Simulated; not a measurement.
# A free layer of SnS2, part 3 of 4

This session takes SnS2 and sets out to relax the free sheet, then repeat the electronic structure at other levels of theory.

DFT PBE+D3(BJ), scalar-relativistic, plane waves, PAW. The steps go on from the part before.

## Step 5: Changed: ecutwfc 25.7 Ry, mixing.algorithm msr1, mixing.beta 0.7

Contents of input.yaml:

```yaml
crystal:
  lattice:
    - [3.6642553273, 0.0, 0.0]
    - [-1.8321276636, 3.1733381994, 0.0]
    - [0.0, 0.0, 32.0]
  atoms:
    - { symbol: Sn, position: [0.0, 0.0, 0.5] }
    - { symbol: S, position: [0.3333333333, 0.6666666667, 0.5463795881] }
    - { symbol: S, position: [0.6666666667, 0.3333333333, 0.4536204119] }
  periodic: [true, true, false]
basis:
  ecutwfc: "25.7 Ry"
kpoints:
  mp_grid: { grid: [9, 9, 1] }
hamiltonian:
  xc: pbe
  dispersion: d3bj
scf:
  occupations: { method: gaussian, width: 0.02 }
  mixing: { algorithm: msr1, beta: 0.7 }
output:
  forces: true
  eigenvalues: true
  stress: true
relax:
  adjacent_minimum: "off"
  f_tol: 0.005
  max_steps: 80
  cell: { stress_2d_tol: 0.02 }
```

Run with:

```sh
$ dft run input.yaml --threads 1 --pin off --max-ram 3072MiB --backend cpu --events-out ev --progress --plain --runs-dir out
```

What it wrote:

```text
Warning: basis.ecutwfc = 349.6663132609458 eV is below the records' recommended 420 eV, and the density's cutoff is lower with it unless basis.ecutrho_ratio is high enough to keep the records' density cutoff: compare with a run at a higher cutoff
Warning: RAYON_NUM_THREADS=1 ignored (pool sized by the plan → 1); use --threads N
The last accepted step is kept in <dir> (removed where the run ends without a failure and the disk answers)
Engine: dft, x86_64-unknown-linux-gnu
Pseudopotentials: kind: paw
Pseudopotential: Sn, paw, valence charge 14, recommended cutoff 420 eV (normal), Sn.paw
Pseudopotential: S, paw, valence charge 6, recommended cutoff 420 eV (normal), S.paw
Functional definition: PBE
  parameter kappa = 0.804
  parameter beta = 0.06672455060314922
  exchange = pbe_x(kappa = kappa, mu = beta*pi^2/3)
  correlation = pbe_c(beta = beta)
Crystal: 3 atoms, lattice volume = 372.093 Å³
Basis set: ecut = 349.6663132609458 eV, 5593 PW (Γ), exchange–correlation on 48×48×400 points (8 copies of the dense FFT grid, shifted against one another)
Bands: 17, of which v1, the nominal top of the filled ones, is band 13 counted from 1 (12 counted from 0)
Symmetry: 12 space group operations
Space group: P-3m1 (ITA 164), of the structure as read, at distance tolerance 7.2e-5 Å
k-points: 12 of 81
Non-local potential: Sn, projectors of the file, l = 0: 2, l = 1: 2, l = 2: 2, l = 3: 2
Non-local potential: S, projectors of the file, l = 0: 2, l = 1: 2, l = 2: 2
PAW form: soft (Blöchl's): semilocal exchange-correlation on the pseudo side does not see the compensation charge
PAW one-centre angular grid: Sn, 590 points (default); XC on 64 Gauss nodes
PAW one-centre angular grid: S, 110 points (default); XC on 64 Gauss nodes
Initial density: superposition of atomic densities (neutral atoms: chi_scale 0, normalization atom), corrected by the library's trained network
Initial wavefunctions: pseudopotential atomic-orbital guess
Functional: x = pbe(κ = 0.804, μ = 0.2195149727645171), c = pbe(β = 0.06672455060314922)
SCF iter   1: F=—  HF=-7830.157114 eV  |F-HF|=—  |Δ(HF+E_count)|=         —  Δρ=7.59e-4  dr2=4.69e-3  ethr=1.77e-3  ⟨swp⟩=15.8  Hψ=2099  notcnv=0
preconditioner: auto → none  [insulator: Δε(μ)=1.622 eV  Ē_g=15.950 eV  σ=0.020 eV  W_gap=1.00  n_scr=16 (ndim 8)  ℏωp=9.8 eV  f_vac=0.786  D(μ)=0.00/eV (n_scr^D=0)  ε∞_Penn≈1.4]
SCF iter   2: F=—  HF=-7830.157021 eV  |F-HF|=—  |Δ(HF+E_count)|=   9.31e-5  Δρ=5.02e-4  dr2=4.14e-3  ethr=1.80e-5  ⟨swp⟩=4.7  Hψ=656  notcnv=0
SCF iter   3: F=—  HF=-7830.156160 eV  |F-HF|=—  |Δ(HF+E_count)|=   8.61e-4  Δρ=1.94e-4  dr2=3.76e-4  ethr=1.59e-5  ⟨swp⟩=2.8  Hψ=339  notcnv=0
SCF iter   4: F=—  HF=-7830.156416 eV  |F-HF|=—  |Δ(HF+E_count)|=   2.56e-4  Δρ=7.16e-5  dr2=1.84e-5  ethr=1.45e-6  ⟨swp⟩=3.5  Hψ=458  notcnv=0
SCF iter   5: F=—  HF=-7830.156584 eV  |F-HF|=—  |Δ(HF+E_count)|=   1.68e-4  Δρ=2.18e-5  dr2=1.65e-6  ethr=7.09e-8  ⟨swp⟩=3.1  Hψ=388  notcnv=0
iter 6 did not close the SCF: its close was put off until two iterations running show no level that it waits for move by more than its bar (scf_convergence_deferred on its scf_iter line)
SCF iter   6: F=-7830.156601 eV  HF=-7830.156601 eV  |F-HF|=8.04e-8  |Δ(HF+E_count)|=   1.65e-5  Δρ=5.41e-6  dr2=9.69e-8  ethr=3.85e-10  ⟨swp⟩=10.9  Hψ=1556  notcnv=0
SCF iter   7: F=-7830.156601 eV  HF=-7830.156601 eV  |F-HF|=6.23e-9  |Δ(HF+E_count)|=   3.62e-8  Δρ=1.58e-6  dr2=8.13e-9  ethr=3.73e-10  ⟨swp⟩=5.4  Hψ=1019  notcnv=0
SCF 1 converged in 7 iterations: F = -7830.156601 eV  dr2 = 8.13e-9
relax step   1: F+E_penalty+E_count = -7830.15660071 eV  Δ(F+E_penalty+E_count) = +0.000e0 eV  max|allowed force component| = 7.535e-3 eV/Å  Δτ_max = 0.0000 Å  P = +0.039 N/m  Ω = 372.093 Å³  fix = [c, alpha, beta]  reactions: c +0.000 N/m  (7 SCF iters, dr2 threshold 1.00e-7 eV, accepted)
Crystal: 3 atoms, lattice volume = 372.225 Å³
Initial density: handed on by an earlier stage of this run
Initial wavefunctions: those handed on with the density
iter 1 solved again at ethr=1.36e-8 eV; its pass at ethr=3.10e-3 eV (dr2=3.55e-6 eV) is discarded
SCF iter   1: F=—  HF=-7830.156511 eV  |F-HF|=—  |Δ(HF+E_count)|=         —  Δρ=2.91e-5  dr2=3.87e-6  ethr=1.36e-8  ⟨swp⟩=3.5  Hψ=1780  notcnv=0
preconditioner: auto → none  [insulator: Δε(μ)=1.630 eV  Ē_g=15.960 eV  σ=0.020 eV  W_gap=1.00  n_scr=16 (ndim 8)  ℏωp=9.8 eV  f_vac=0.786  D(μ)=0.00/eV (n_scr^D=0)  ε∞_Penn≈1.4]
SCF iter   2: F=—  HF=-7830.156578 eV  |F-HF|=—  |Δ(HF+E_count)|=   6.78e-5  Δρ=1.17e-5  dr2=1.94e-6  ethr=1.36e-8  ⟨swp⟩=2.2  Hψ=303  notcnv=0
SCF iter   3: F=—  HF=-7830.156578 eV  |F-HF|=—  |Δ(HF+E_count)|=   3.81e-7  Δρ=7.09e-6  dr2=5.22e-7  ethr=7.44e-9  ⟨swp⟩=3.1  Hψ=328  notcnv=0
SCF iter   4: F=—  HF=-7830.156578 eV  |F-HF|=—  |Δ(HF+E_count)|=   1.11e-7  Δρ=2.48e-6  dr2=3.30e-8  ethr=2.01e-9  ⟨swp⟩=2.5  Hψ=310  notcnv=0
SCF iter   5: F=-7830.156578 eV  HF=-7830.156578 eV  |F-HF|=8.37e-11  |Δ(HF+E_count)|=   2.47e-9  Δρ=5.61e-7  dr2=9.73e-10  ethr=1.36e-11  ⟨swp⟩=6.4  Hψ=1258  notcnv=0
SCF 2 converged in 5 iterations: F = -7830.156578 eV  dr2 = 9.73e-10
relax step   2: F+E_penalty+E_count = -7830.15657795 eV  Δ(F+E_penalty+E_count) = +2.276e-5 eV  max|allowed force component| = 7.594e-3 eV/Å  Δτ_max = 0.0012 Å  P = -0.004 N/m  Ω = 372.225 Å³  energy of the carried Pulay correction = -2.725e-5 eV  fix = [c, alpha, beta]  reactions: c -0.000 N/m  (5 SCF iters, dr2 threshold 3.55e-9 eV, accepted)
Crystal: 3 atoms, lattice volume = 372.297 Å³
iter 1 solved again at ethr=4.79e-9 eV; its pass at ethr=3.10e-3 eV (dr2=1.25e-6 eV) is discarded
SCF iter   1: F=—  HF=-7830.156502 eV  |F-HF|=—  |Δ(HF+E_count)|=         —  Δρ=1.92e-5  dr2=1.50e-6  ethr=4.79e-9  ⟨swp⟩=3.7  Hψ=1811  notcnv=0
preconditioner: auto → none  [insulator: Δε(μ)=1.633 eV  Ē_g=15.962 eV  σ=0.020 eV  W_gap=1.00  n_scr=16 (ndim 8)  ℏωp=9.8 eV  f_vac=0.786  D(μ)=0.00/eV (n_scr^D=0)  ε∞_Penn≈1.4]
SCF iter   2: F=—  HF=-7830.156569 eV  |F-HF|=—  |Δ(HF+E_count)|=   6.71e-5  Δρ=5.94e-6  dr2=4.66e-7  ethr=4.79e-9  ⟨swp⟩=2.1  Hψ=301  notcnv=0
SCF iter   3: F=—  HF=-7830.156569 eV  |F-HF|=—  |Δ(HF+E_count)|=   3.15e-8  Δρ=4.86e-6  dr2=3.44e-7  ethr=1.79e-9  ⟨swp⟩=3.2  Hψ=357  notcnv=0
SCF iter   4: F=—  HF=-7830.156569 eV  |F-HF|=—  |Δ(HF+E_count)|=   7.95e-8  Δρ=1.62e-6  dr2=2.94e-8  ethr=1.32e-9  ⟨swp⟩=2.2  Hψ=269  notcnv=0
SCF iter   5: F=-7830.156569 eV  HF=-7830.156569 eV  |F-HF|=2.50e-10  |Δ(HF+E_count)|=   5.62e-9  Δρ=3.06e-7  dr2=4.61e-10  ethr=1.39e-11  ⟨swp⟩=6.2  Hψ=1208  notcnv=0
SCF 3 converged in 5 iterations: F = -7830.156569 eV  dr2 = 4.61e-10
relax step   3: F+E_penalty+E_count = -7830.15656924 eV  Δ(F+E_penalty+E_count) = +8.706e-6 eV  max|allowed force component| = 6.309e-5 eV/Å  Δτ_max = 0.0008 Å  P = +0.001 N/m  Ω = 372.297 Å³  energy of the carried Pulay correction = -4.202e-5 eV  fix = [c, alpha, beta]  reactions: c +0.000 N/m  (5 SCF iters, dr2 threshold 3.60e-9 eV, accepted)
Initial wavefunctions: pseudopotential atomic-orbital guess (no wavefunctions were taken with the density)
iter 1 solved again at ethr=9.83e-7 eV; its pass at ethr=3.10e-3 eV (dr2=2.56e-4 eV) is discarded
SCF iter   1: F=—  HF=-7830.156599 eV  |F-HF|=—  |Δ(HF+E_count)|=         —  Δρ=1.67e-6  dr2=7.95e-9  ethr=9.83e-7  ⟨swp⟩=4.5  Hψ=2844  notcnv=0
eigensolver tolerance schedule: the retry pair's looser diagonalisation over-reported the residual by 32145.61 of it (diagonalisation noise at an unbounded share of the residual, at the tolerance the schedule requests for it); recorded, not acted on — ethr = c·dr2/N_el stays at c = 1.0e-1
SCF iter   2: F=—  HF=-7830.156605 eV  |F-HF|=—  |Δ(HF+E_count)|=   5.35e-6  Δρ=1.82e-6  dr2=2.07e-8  ethr=3.06e-11  ⟨swp⟩=6.2  Hψ=855  notcnv=0
SCF iter   3: F=—  HF=-7830.156605 eV  |F-HF|=—  |Δ(HF+E_count)|=   5.89e-9  Δρ=8.93e-7  dr2=1.58e-9  ethr=3.06e-11  ⟨swp⟩=2.7  Hψ=362  notcnv=0
SCF iter   4: F=—  HF=-7830.156605 eV  |F-HF|=—  |Δ(HF+E_count)|=  3.43e-10  Δρ=6.58e-7  dr2=1.07e-9  ethr=6.09e-12  ⟨swp⟩=2.3  Hψ=336  notcnv=0
SCF iter   5: F=—  HF=-7830.156605 eV  |F-HF|=—  |Δ(HF+E_count)|=  3.06e-10  Δρ=1.37e-7  dr2=2.86e-11  ethr=4.13e-12  ⟨swp⟩=2.2  Hψ=365  notcnv=0
SCF iter   6: F=-7830.156605 eV  HF=-7830.156605 eV  |F-HF|=2.73e-12  |Δ(HF+E_count)|=  1.73e-11  Δρ=2.66e-8  dr2=2.26e-12  ethr=1.00e-12  ⟨swp⟩=9.2  Hψ=1598  notcnv=0
SCF 4 converged in 6 iterations: F = -7830.156605 eV  dr2 = 2.26e-12
relax step   4: F+E_penalty+E_count = -7830.15660454 eV  Δ(F+E_penalty+E_count) = -3.530e-5 eV  max|allowed force component| = 7.933e-5 eV/Å  Δτ_max = 0.0000 Å  P = +0.001 N/m  Ω = 372.297 Å³  fix = [c, alpha, beta]  reactions: c +0.000 N/m  stress off target by 9.37e-4 N/m on what of the cell is left free  SCF on the basis re-selected at this cell (its energy is not comparable with the rows above)  (6 SCF iters)
basis re-selected at this cell: Δ(F+E_penalty+E_count) = -3.530e-5 eV, ΔP = +0.000 N/m vs the last step (what re-selecting the basis moved, of the pressure what is left beyond the Pulay correction that the steps carried, after the strain that the cell walked since its last selection, with what the two solves' SCF thresholds leave and, on support functions, any second-order correction that the steps lacked; it is no measure of the basis error at this ecutwfc). This SCF's stress stands 9.37e-4 N/m from its target on what of the cell is left free (relax.cell.stress_2d_tol is 2.00e-2 N/m) and its largest allowed force component is 7.93e-5 eV/Å (relax.f_tol is 5.00e-3 eV/Å): within both
SCF converged after 6 iterations
Free energy (F): -7830.156605 eV
Harris-Foulkes:  -7830.156605 eV  (|F-HF|=2.73e-12)
Internal energy: -7830.156605 eV  (E = F + TS)
E sigma→0 (E₀):  -7830.156605 eV
Fermi energy:    -5.953329 eV
--- Per-component energies (eV) ---
  E_band       = -458.826034
  E_kinetic    = 399.853997
  E_local      = -36323.202529  (includes V_loc(G=0)·N_el)
  E_nonlocal   = 26.984834
  E_hartree    = 18040.368546
  E_xc         = -574.339076
  E_vxc        = -268.236219  (∫ρ·V_xc dr)
  E_paw        = -5343.262297  (= ΣΔE_a)
  E_vpaw       = -374.963225  (= ΣTr[D̂ρ^β])
  E_aug_tail   = 0.000007  (compensation charges beyond the density's cutoff)
  E_ewald      = 15944.135252
  E_disp       = -0.695339  (pairwise vdW)
  E_smearing   = -0.000000  (= −TS)
  E_closure    = 0.000000  (closes the sum)
  Σ components = -7830.156605   (vs F -7830.156605, Δ=0.00e0)
--- Forces (eV/Å), atoms counted from 1 ---
  atom   1  Sn     0.00000000    -0.00000000     0.00000000
  atom   2  S      0.00000000    -0.00000000    -0.00007933
  atom   3  S      0.00000000     0.00000000     0.00007933
  max |Σ_I F_I| component: 1.36e-20 eV/Å
--- 2D stress c σ (N/m, compression-positive) ---
        0.000937       0.000000       0.000000
        0.000000       0.000937       0.000000
        0.000000       0.000000       0.000000
  P = ½ c Tr σ = 0.0009 N/m
--- Band table (eV; the first three rows and the last of 12) ---
  k-point 0: bands = ["-27.5417", "-27.5417", "-27.4988", "-27.4747", "-27.4747", "-20.1767", "-18.4433", "-11.6771", "-7.6285", "-7.2309", "-7.2309", "-6.8563", "-6.8563", "-4.3381", "-2.9037", "-1.3036", "-1.3036"]
  k-point 1: bands = ["-27.5485", "-27.5344", "-27.4935", "-27.4797", "-27.4745", "-20.0418", "-18.3457", "-11.7119", "-8.1453", "-7.5888", "-7.5632", "-7.3596", "-6.7700", "-3.9075", "-2.3072", "-1.4485", "-1.0137"]
  k-point 2: bands = ["-27.5688", "-27.5189", "-27.4935", "-27.4760", "-27.4711", "-19.6512", "-18.0945", "-11.9745", "-9.4907", "-8.2779", "-8.1682", "-7.4198", "-6.8078", "-4.0141", "-1.9030", "-0.6824", "-0.4575"]
  k-point 11: bands = ["-27.5603", "-27.5603", "-27.4766", "-27.4766", "-27.4500", "-17.8489", "-17.8489", "-13.6366", "-10.2976", "-10.2976", "-9.8903", "-7.4174", "-7.4174", "-4.1106", "-0.6459", "-0.6459", "0.7753"]
--- Relaxed structure (3 steps of the walk, 3 accepted, 1 SCFs on fresh bases) ---
  F+E_penalty+E_count = -7830.15660454 eV   max|allowed force component| = 7.933e-5 eV/Å   (the final SCF, on the basis selected at the relaxed cell)
  cell:  # Å, volume = 372.2965 Å³
    - [3.665254921105588, -2.8875355285848315e-11, -9.67287851796015e-128]
    - [-1.832627460527787, 3.174203873037805, 1.2812814066354587e-128]
    - [-8.447340180400531e-127, -3.585027630982695e-127, 32.0]
  atoms:
    - { symbol: Sn, position: [-1.5440803553299541e-34, -7.375639518817063e-35, 0.5] }
    - { symbol: S, position: [0.33333333333333337, 0.6666666666666667, 0.5463909001948847] }
    - { symbol: S, position: [0.6666666666666665, 0.3333333333333333, 0.45360909980511527] }
```

Wall time 16 s (1 thread of an x86-64 CPU, shared host); peak memory 0.52 GiB.

| run | ending | energy change | gap (eV) | force (eV/Å) | cycles | time |
| --- | --- | --- | --- | --- | --- | --- |
| step 4 | converged | 0 | 1.64 | 0.00 | - | 11 s |
| variant | converged | +3.3 meV/atom | 1.63 | 0.00 | - | 16 s |

Changing the cutoff and mixing moves the energy by +3.3 meV/atom, and the final volume goes from 372.09 to 372.30 Å³. The lower cutoff gives the higher energy: the smaller basis describes the state less well. The log warns that the cutoff is under what these potentials recommend, so the shift is basis error. Cost: 16 s against 11 s. 

[end of part 3 of 4]
